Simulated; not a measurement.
# BFH4O2: the cost of one run

Program: an electronic-structure code, Gaussian basis. Level of theory: PBE0-D4, def2-SVP first, then def2-TZVP. These are calculated values, not measurements.

### Step 1. The system as given

The guess: 8 atoms, charge 0, spin multiplicity 1.

Atoms are counted from 1 here; the program's logs count them from 0.

Bond lengths: B1–O3 1.344 Å, B1–O4 1.344 Å, O3–H7 0.956 Å, O4–H8 0.956 Å. Angles: O3–B1–O4 124.9°, B1–O3–H7 118.5°, B1–O4–H8 115.5°.

As a file:

```mol
BFH4O2
  3D, bonds by distance, orders not assigned

  8  4  0  0  0  0  0  0  0  0999 V2000
   -0.0363    0.1269    0.1130 B   0  0
    1.1868    0.6360   -0.6267 H   0  0
   -1.2177    0.3531   -0.4867 O   0  0
    0.2049    0.2932    1.4251 O   0  0
    1.2036   -0.3452   -0.6454 H   0  0
    0.5811   -1.3543   -0.4025 F   0  0
   -1.3561    0.0049   -1.3664 H   0  0
   -0.5664    0.2855    1.9897 H   0  0
  1  3  8  0
  1  4  8  0
  3  7  8  0
  4  8  8  0
M  END
```

Distances that are to change: B1–F6 1.69 Å, H2–H5 0.98 Å, B1–H2 1.52 Å, H5–F6 1.21 Å.

### Step 2. Relaxing the guess with the reacting distances held

The input, hold/in.yaml:

```yaml
crystal:
  periodic: [false, false, false]
  atoms:
    - {symbol: B, position_ang: [-0.036300, 0.126900, 0.113000]}
    - {symbol: H, position_ang: [1.186800, 0.636000, -0.626700]}
    - {symbol: O, position_ang: [-1.217700, 0.353100, -0.486700]}
    - {symbol: O, position_ang: [0.204900, 0.293200, 1.425100]}
    - {symbol: H, position_ang: [1.203600, -0.345200, -0.645400]}
    - {symbol: F, position_ang: [0.581100, -1.354300, -0.402500]}
    - {symbol: H, position_ang: [-1.356100, 0.004900, -1.366400]}
    - {symbol: H, position_ang: [-0.566400, 0.285500, 1.989700]}
basis:
  gaussian: {orbitals: def2-SVP}
hamiltonian: {xc: pbe0, dispersion: d4}
relax: {f_tol: 0.08, max_steps: 120, escape_saddle: false, constraints: [{distance: [0, 5]}, {distance: [1, 4]}, {distance: [0, 1]}, {distance: [4, 5]}]}
```

Command:

```console
$ dft run in.yaml --threads 2 --pin off --events-out ev --progress --plain --max-ram 4352MiB
```

**Question.** How long does this run take on 2 threads of Arm Neoverse V1, shared host?

About 11 s.
